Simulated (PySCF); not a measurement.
# MoI4−: ligand-field states, part 2 of 3

PySCF 2.14.0. Atoms count from 0. Earlier steps stand in the parts before.

## (6) Ligand-field states: state-averaged CASSCF (angle to the S4 axis at 65°)

The job: settings as JSON, then the geometry in Å.

```
{"job": {"kind": "lf", "basis": {"metal": "x2c-TZVPall", "ligand": "x2c-SVPall"}, "nevpt": true, "reuse": true}, "charge": -1, "metal": "Mo", "open_shell": "d3"}
Mo     0.000000     0.000000     0.000000
I      1.685452     1.685452     1.111486
I     -1.685452    -1.685452     1.111486
I     -1.685452     1.685452    -1.111486
I      1.685452    -1.685452    -1.111486
```

Level: state-averaged CASSCF of the metal d shell, SC-NEVPT2 on the averaged canonical orbitals, state-interaction spin-orbit coupling.

The program printed:

```text
basis functions 207, electrons 255, active (3e, 5o)
start from the orbitals of the previous structure
stage 1: DIIS on the effective Fock matrix, level shift 0.30
cycle   1  E = -32493.6088501511  dE = -3.249e+04  max|g| = 4.089e+00
cycle   2  E = -32494.6008611756  dE = -9.920e-01  max|g| = 2.916e-01
cycle   3  E = -32494.7016622307  dE = -1.008e-01  max|g| = 1.204e-01
cycle   4  E = -32494.7193324229  dE = -1.767e-02  max|g| = 4.443e-02
cycle   5  E = -32494.7241354730  dE = -4.803e-03  max|g| = 2.235e-02
cycle   6  E = -32494.7250955763  dE = -9.601e-04  max|g| = 1.402e-02
cycle   7  E = -32494.7256110733  dE = -5.155e-04  max|g| = 9.166e-03
cycle   8  E = -32494.7257980728  dE = -1.870e-04  max|g| = 5.716e-03
cycle   9  E = -32494.7258502759  dE = -5.220e-05  max|g| = 3.779e-03
cycle  10  E = -32494.7258704703  dE = -2.019e-05  max|g| = 2.221e-03
...
cycle  34  E = -32494.7258859886  dE = -1.641e-09  max|g| = 1.657e-04
cycle  35  E = -32494.7258859907  dE = -2.150e-09  max|g| = 1.633e-04
cycle  36  E = -32494.7258859928  dE = -2.070e-09  max|g| = 1.616e-04
cycle  37  E = -32494.7258859935  dE = -7.167e-10  max|g| = 1.632e-04
cycle  38  E = -32494.7258859960  dE = -2.539e-09  max|g| = 1.583e-04
cycle  39  E = -32494.7258860068  dE = -1.076e-08  max|g| = 1.340e-04
cycle  40  E = -32494.7258860147  dE = -7.858e-09  max|g| = 1.172e-04
stage 2: quasi-Newton rotations from the point of smallest gradient
cycle  42  E = -32494.7258860323  dE = -1.759e-08  max|g| = 5.786e-05
cycle  43  E = -32494.7258860379  dE = -5.683e-09  max|g| = 2.682e-05
cycle  44  E = -32494.7258860397  dE = -1.764e-09  max|g| = 6.058e-06
converged average energy = -32494.7258860397

 mult deg   label        CASSCF/cm-1   NEVPT2/cm-1
   4   2   4E                  0.0           0.0
   2   1   2B1              6736.8        3684.4
   2   1   2A1              7692.3        5155.5
   4   1   4B2              4701.9        6342.7
   4   1   4A2              5920.8        6843.8
   2   2   2E               9933.9        8709.8
   2   2   2E              11204.2        9807.5
   4   1   4A2             12482.4       11701.7
   2   2   2E              14878.7       12686.1
   2   1   2A1             13926.5       14209.7
   4   2   4E              12398.6       14620.2
   2   1   2B1             15793.3       15035.9
   2   1   2B2             14904.7       15153.5
   2   1   2A2             15205.8       15166.0
   2   1   2A2             16667.7       16352.8
   2   2   2E              18270.1       17587.3
   2   1   2B2             19541.7       18198.1
   2   1   2A2             18839.5       18403.8
   2   1   2B2             19929.6       18880.0
   4   2   4E              21008.0       20898.8
   4   1   4B1             17896.6       21306.5
   2   1   2A2             23574.1       22644.2
   2   2   2E              22621.0       22649.3
   2   1   2B1             25078.7       23336.5
   2   1   2A1             24572.1       23694.7
   2   2   2E              23598.3       23788.3
   2   2   2E              27567.0       25651.2
   2   2   2E              29472.0       27794.2
   2   1   2B2             31202.9       29115.4
   2   1   2B1             29880.8       29639.4
   2   1   2A2             30792.4       30134.1
   2   1   2A1             29697.3       30501.5
   2   2   2E              32822.6       30982.9
   2   1   2A1             39241.6       35228.2
   2   1   2B2             45289.4       40281.2
   2   2   2E              45869.7       42765.0
   2   1   2B1             48638.1       43786.7

spin-orbit levels / cm-1
      0.00  x2  4E 0.96
    139.23  x2  4E 0.99
    176.00  x2  4E 1.00
    200.37  x2  4E 1.00
   3945.39  x2  2B1 0.97
   5281.25  x2  2A1 0.96
   6437.22  x2  4B2 0.96
   6551.11  x2  4B2 0.98
   6966.85  x2  4A2 0.98
   7056.79  x2  4A2 0.97
   8893.56  x2  2E 0.98
   8932.18  x2  2E 0.97
  10011.50  x2  2E 0.96
  10056.20  x2  2E 0.95
  11771.04  x2  4A2 0.87 2E 0.10
  11807.23  x2  4A2 0.93 4E 0.03
  12897.24  x2  2E 0.84 4A2 0.10 2B1 0.04
  12914.05  x2  2E 0.91 2A1 0.05
  14477.37  x2  2A1 0.92 2E 0.05
  14673.14  x2  4E 0.90 2B2 0.04
  14736.20  x2  4E 0.96
  14867.22  x2  4E 0.91 2B1 0.07
  14903.28  x2  4E 0.95 4A2 0.03
  15374.66  x2  2B1 0.80 4E 0.08 2B2 0.07
  15410.08  x2  2A2 0.99
  15432.83  x2  2B2 0.87 4E 0.05 2B1 0.05
  16568.13  x2  2A2 0.97
  17756.28  x2  2E 0.93 2B2 0.05
  17805.06  x2  2E 0.93 2A2 0.04
  18496.82  x2  2B2 0.92 2E 0.05
```

Run time: 93 s. Hardware: 1 thread of Arm Neoverse V1, shared host; peak memory 0.71 GiB.

Warnings kept with the result: strongly covalent, metal-shell active space is small for this complex.

From this job:

| quantity | value |
| --- | --- |
| spin-orbit constant ζ | 369 cm⁻¹ |

Powder susceptibility:

| T (K) | χT (cm³ K/mol) | μ(eff) |
| --- | --- | --- |
| 2 | 0.807 | 2.54 |
| 20 | 0.877 | 2.65 |
| 100 | 1.291 | 3.21 |
| 300 | 1.680 | 3.67 |

## (7) Ligand-field states: state-averaged CASSCF (angle to the S4 axis at 72°)

The job: settings as JSON, then the geometry in Å.

```
{"job": {"kind": "lf", "basis": {"metal": "x2c-TZVPall", "ligand": "x2c-SVPall"}, "nevpt": true, "reuse": true}, "charge": -1, "metal": "Mo", "open_shell": "d3"}
Mo     0.000000     0.000000     0.000000
I      1.768671     1.768671     0.812715
I     -1.768671    -1.768671     0.812715
I     -1.768671     1.768671    -0.812715
I      1.768671    -1.768671    -0.812715
```

Method: state-averaged CASSCF of the metal d shell, SC-NEVPT2 on the averaged canonical orbitals, state-interaction spin-orbit coupling.

The program printed:

```text
basis functions 207, electrons 255, active (3e, 5o)
start from the orbitals of the previous structure
stage 1: DIIS on the effective Fock matrix, level shift 0.30
cycle   1  E = -32492.6033760183  dE = -3.249e+04  max|g| = 6.476e+00
cycle   2  E = -32494.4709400090  dE = -1.868e+00  max|g| = 3.889e-01
cycle   3  E = -32494.6592234454  dE = -1.883e-01  max|g| = 1.580e-01
cycle   4  E = -32494.6918809892  dE = -3.266e-02  max|g| = 6.403e-02
cycle   5  E = -32494.7023522430  dE = -1.047e-02  max|g| = 3.271e-02
cycle   6  E = -32494.7043969028  dE = -2.045e-03  max|g| = 2.042e-02
cycle   7  E = -32494.7053254676  dE = -9.286e-04  max|g| = 1.434e-02
cycle   8  E = -32494.7057622948  dE = -4.368e-04  max|g| = 9.755e-03
cycle   9  E = -32494.7058780230  dE = -1.157e-04  max|g| = 6.624e-03
cycle  10  E = -32494.7059202671  dE = -4.224e-05  max|g| = 3.980e-03
...
cycle  35  E = -32494.7059654544  dE = -2.646e-08  max|g| = 2.946e-04
cycle  36  E = -32494.7059654855  dE = -3.110e-08  max|g| = 2.624e-04
cycle  37  E = -32494.7059654941  dE = -8.546e-09  max|g| = 2.514e-04
cycle  38  E = -32494.7059654919  dE =  2.168e-09  max|g| = 2.648e-04
cycle  39  E = -32494.7059654861  dE =  5.763e-09  max|g| = 2.818e-04
cycle  40  E = -32494.7059654681  dE =  1.801e-08  max|g| = 2.969e-04
stage 2: quasi-Newton rotations from the point of smallest gradient
cycle  42  E = -32494.7059656142  dE = -1.202e-07  max|g| = 8.108e-05
cycle  43  E = -32494.7059656274  dE = -1.314e-08  max|g| = 1.001e-04
cycle  44  E = -32494.7059656424  dE = -1.505e-08  max|g| = 1.502e-05
cycle  45  E = -32494.7059656428  dE = -3.856e-10  max|g| = 3.079e-06
converged average energy = -32494.7059656428

 mult deg   label        CASSCF/cm-1   NEVPT2/cm-1
   4   2   4E                  0.0           0.0
   2   1   2B1              7508.3        4373.4
   4   1   4A2              4833.8        4869.3
   4   1   4B2              3695.4        5679.6
   2   1   2A1              9472.4        7380.8
   2   2   2E               9917.0        8548.5
   2   2   2E              11171.3        9864.7
   2   2   2E              15672.2       12849.0
   2   1   2B1             14146.2       13239.8
   2   1   2A2             13666.4       13478.2
   2   1   2A1             13396.8       13877.7
   2   1   2B2             14004.4       14281.0
   2   2   2E              15988.5       16381.0
   2   1   2A2             16943.3       16640.2
   2   1   2B2             18221.1       16744.6
   4   1   4A2             17475.5       18096.8
   4   2   4E              16773.4       19452.2
   2   1   2B1             25584.7       23581.7
   2   1   2A1             25780.7       23742.2
   2   2   2E              25058.7       23867.0
   2   1   2B2             24569.8       24014.3
   2   1   2A2             24631.2       25023.8
   4   1   4B1             21213.4       25417.8
   4   2   4E              26810.6       27621.2
   2   2   2E              27724.0       28316.8
   2   1   2A2             28243.0       28340.7
   2   2   2E              30533.4       28973.2
   2   1   2B1             32960.4       33769.6
   2   2   2E              34716.2       34389.0
   2   1   2A2             34748.8       34701.3
   2   1   2A1             34699.5       35361.7
   2   1   2B2             37241.4       36554.2
   2   2   2E              38360.9       37257.5
   2   1   2A1             45975.3       44448.1
   2   1   2B2             51257.7       46698.3
   2   2   2E              54486.4       53077.8
   2   1   2B1             60455.0       56418.7

spin-orbit levels / cm-1
      0.00  x2  4E 0.97
    194.41  x2  4E 0.99
    220.41  x2  4E 0.98
    322.89  x2  4E 1.00
   4656.14  x2  2B1 0.95
   5056.24  x2  4A2 0.96
   5148.03  x2  4A2 0.98
   5836.41  x2  4B2 0.96
   5968.05  x2  4B2 0.97
   7565.34  x2  2A1 0.94 2E 0.03
   8847.20  x2  2E 0.97
   8883.22  x2  2E 0.92
  10122.01  x2  2E 0.97
  10185.74  x2  2E 0.94
  12859.81  x2  2E 0.63 2B1 0.35
  12952.23  x2  2E 0.86 2A1 0.12
  13798.56  x2  2B1 0.62 2E 0.35
  13841.16  x2  2A2 0.97
  14310.97  x2  2A1 0.86 2E 0.12
  14634.94  x2  2B2 0.98
  16472.87  x2  2E 0.72 2B2 0.26
  16556.33  x2  2E 0.63 2A2 0.35
  17149.05  x2  2A2 0.64 2E 0.35
  17270.08  x2  2B2 0.73 2E 0.25
  18095.65  x2  4A2 0.85 4E 0.14
  18225.40  x2  4A2 0.91 4E 0.08
  19560.31  x2  4E 0.96
  19701.45  x2  4E 0.99
  19812.71  x2  4E 0.93 4A2 0.07
  19973.65  x2  4E 0.85 4A2 0.14
```

Run time: 98 s. Hardware: 1 thread of Arm Neoverse V1, shared host; peak memory 0.71 GiB.

Warnings kept with the result: strongly covalent, metal-shell active space is small for this complex.

In short:

| quantity | value |
| --- | --- |
| spin-orbit constant ζ | 386 cm⁻¹ |

Powder susceptibility:

| T (K) | χT (cm³ K/mol) | μ(eff) |
| --- | --- | --- |
| 2 | 0.759 | 2.46 |
| 20 | 0.816 | 2.55 |
| 100 | 1.098 | 2.96 |
| 300 | 1.546 | 3.52 |

## (8) Ligand-field states: state-averaged CASSCF (angle to the S4 axis at 80°)

The job: settings as JSON, then the geometry in Å.

```
{"job": {"kind": "lf", "basis": {"metal": "x2c-TZVPall", "ligand": "x2c-SVPall"}, "nevpt": true, "reuse": true}, "charge": -1, "metal": "Mo", "open_shell": "d3"}
Mo     0.000000     0.000000     0.000000
I      1.831438     1.831438     0.456695
I     -1.831438    -1.831438     0.456695
I     -1.831438     1.831438    -0.456695
I      1.831438    -1.831438    -0.456695
```

Level: state-averaged CASSCF of the metal d shell, SC-NEVPT2 on the averaged canonical orbitals, state-interaction spin-orbit coupling.

The program printed:

```text
basis functions 207, electrons 255, active (3e, 5o)
start from the orbitals of the previous structure
stage 1: DIIS on the effective Fock matrix, level shift 0.30
cycle   1  E = -32491.8721017539  dE = -3.249e+04  max|g| = 9.004e+00
cycle   2  E = -32494.3713530653  dE = -2.499e+00  max|g| = 7.378e-01
cycle   3  E = -32494.6173050349  dE = -2.460e-01  max|g| = 2.824e-01
cycle   4  E = -32494.6635991386  dE = -4.629e-02  max|g| = 9.076e-02
cycle   5  E = -32494.6726958179  dE = -9.097e-03  max|g| = 5.122e-02
cycle   6  E = -32494.6757116278  dE = -3.016e-03  max|g| = 4.490e-02
cycle   7  E = -32494.6782676068  dE = -2.556e-03  max|g| = 2.246e-02
cycle   8  E = -32494.6793733015  dE = -1.106e-03  max|g| = 1.391e-02
cycle   9  E = -32494.6796289051  dE = -2.556e-04  max|g| = 9.689e-03
cycle  10  E = -32494.6796995953  dE = -7.069e-05  max|g| = 5.801e-03
cycle  11  E = -32494.6797330996  dE = -3.350e-05  max|g| = 3.479e-03
cycle  12  E = -32494.6797497005  dE = -1.660e-05  max|g| = 2.441e-03
cycle  13  E = -32494.6797577146  dE = -8.014e-06  max|g| = 2.039e-03
cycle  14  E = -32494.6797608902  dE = -3.176e-06  max|g| = 1.785e-03
cycle  15  E = -32494.6797626795  dE = -1.789e-06  max|g| = 1.648e-03
cycle  16  E = -32494.6797644434  dE = -1.764e-06  max|g| = 1.380e-03
cycle  17  E = -32494.6797649019  dE = -4.585e-07  max|g| = 1.373e-03
cycle  18  E = -32494.6797650153  dE = -1.135e-07  max|g| = 1.412e-03
cycle  19  E = -32494.6797650241  dE = -8.782e-09  max|g| = 1.427e-03
cycle  20  E = -32494.6797647431  dE =  2.810e-07  max|g| = 1.464e-03
cycle  21  E = -32494.6797642988  dE =  4.443e-07  max|g| = 1.510e-03
cycle  22  E = -32494.6797634926  dE =  8.062e-07  max|g| = 1.531e-03
cycle  23  E = -32494.6797621167  dE =  1.376e-06  max|g| = 1.537e-03
cycle  24  E = -32494.6797598593  dE =  2.257e-06  max|g| = 1.743e-03
cycle  25  E = -32494.6797559847  dE =  3.875e-06  max|g| = 2.651e-03
cycle  26  E = -32494.6797501111  dE =  5.874e-06  max|g| = 3.781e-03
stage 2: quasi-Newton rotations from the point of smallest gradient
cycle  28  E = -32494.6797680914  dE = -3.190e-06  max|g| = 6.154e-04
cycle  29  E = -32494.6797688180  dE = -7.266e-07  max|g| = 4.461e-04
cycle  30  E = -32494.6797692284  dE = -4.104e-07  max|g| = 9.566e-05
cycle  31  E = -32494.6797692424  dE = -1.404e-08  max|g| = 1.533e-05
cycle  32  E = -32494.6797692451  dE = -2.652e-09  max|g| = 7.242e-06
converged average energy = -32494.6797692451

 mult deg   label        CASSCF/cm-1   NEVPT2/cm-1
   4   2   4E                  0.0           0.0
   4   1   4A2              2587.4        2255.5
   2   1   2B1              8077.5        4660.4
   4   1   4B2              3091.7        5538.1
   2   2   2E               9750.0        8130.7
   2   1   2A1             11031.6        9366.1
   2   2   2E              11277.7        9986.7
   2   1   2A2             12067.9       11629.3
   2   1   2B1             12724.7       11638.6
   2   1   2B2             12810.5       12791.1
   2   2   2E              13855.4       13877.8
   2   2   2E              16354.8       13989.4
   2   1   2A1             13354.9       14030.6
   2   1   2B2             17133.6       16171.0
   2   1   2A2             16771.9       16773.4
   2   1   2A1             26265.3       23265.5
   2   1   2B1             26387.0       24299.9
   4   2   4E              21493.0       24625.8
   2   2   2E              26913.9       24825.8
   4   1   4A2             24311.7       25680.6
   2   1   2B2             29595.7       29169.0
   4   1   4B1             25323.1       30499.1
   2   1   2A2             31282.3       32383.7
   2   2   2E              32043.4       33035.1
   2   2   2E              34319.6       34007.5
   2   1   2A2             33898.1       35026.7
   4   2   4E              33506.1       35479.8
   2   1   2B1             36477.6       38554.5
   2   1   2A2             39822.3       40330.0
   2   1   2A1             38926.1       40493.5
   2   2   2E              41082.0       41994.9
   2   1   2B2             43708.7       44258.6
   2   2   2E              44916.8       44942.1
   2   1   2B2             58992.5       55310.6
   2   1   2A1             56564.0       56404.0
   2   2   2E              65475.1       65721.9
   2   1   2B1             74734.5       71734.4

spin-orbit levels / cm-1
      0.00  x2  4E 0.97
    230.61  x2  4E 0.98
    321.66  x2  4E 0.94 4A2 0.05
    555.28  x2  4E 0.99
   2608.81  x2  4A2 0.96
   2754.24  x2  4A2 0.94 4E 0.05
   5040.19  x2  2B1 0.95
   5808.87  x2  4B2 0.96
   5958.34  x2  4B2 0.95
   8501.42  x2  2E 0.88 2A1 0.06
   8551.64  x2  2E 0.95
   9740.05  x2  2A1 0.81 2E 0.13 2E 0.04
  10332.11  x2  2E 0.97
  10396.11  x2  2E 0.78 2A1 0.11 2A2 0.06
  11867.66  x2  2B1 0.91 2E 0.06
  12215.30  x2  2A2 0.92 2E 0.07
  13275.83  x2  2B2 0.94
  13777.75  x2  2A1 0.40 2E 0.32 2E 0.26
  14231.48  x2  2E 0.94
  14478.24  x2  2E 0.63 2E 0.33
  14696.08  x2  2E 0.89 2B1 0.05
  14939.00  x2  2A1 0.57 2E 0.32 2E 0.09
  16710.83  x2  2B2 0.96
  17261.08  x2  2A2 0.97
  23683.55  x2  2A1 0.94 4E 0.03
  24561.16  x2  2B1 0.74 2E 0.14 4E 0.10
  24677.38  x2  4E 0.91 4A2 0.06
  24758.19  x2  4E 0.75 4A2 0.20 2A1 0.03
  24863.14  x2  4E 0.84 2B1 0.08 4A2 0.05
  25101.31  x2  4E 0.96
```

Run time: 71 s. Hardware: 1 thread of Arm Neoverse V1, shared host; peak memory 0.71 GiB.

Warnings kept with the result: strongly covalent, metal-shell active space is small for this complex.

In short:

| quantity | value |
| --- | --- |
| spin-orbit constant ζ | 417 cm⁻¹ |

Powder susceptibility:

| T (K) | χT (cm³ K/mol) | μ(eff) |
| --- | --- | --- |
| 2 | 0.663 | 2.30 |
| 20 | 0.709 | 2.38 |
| 100 | 0.914 | 2.70 |
| 300 | 1.303 | 3.23 |

(Continued in part 3 of 3.)
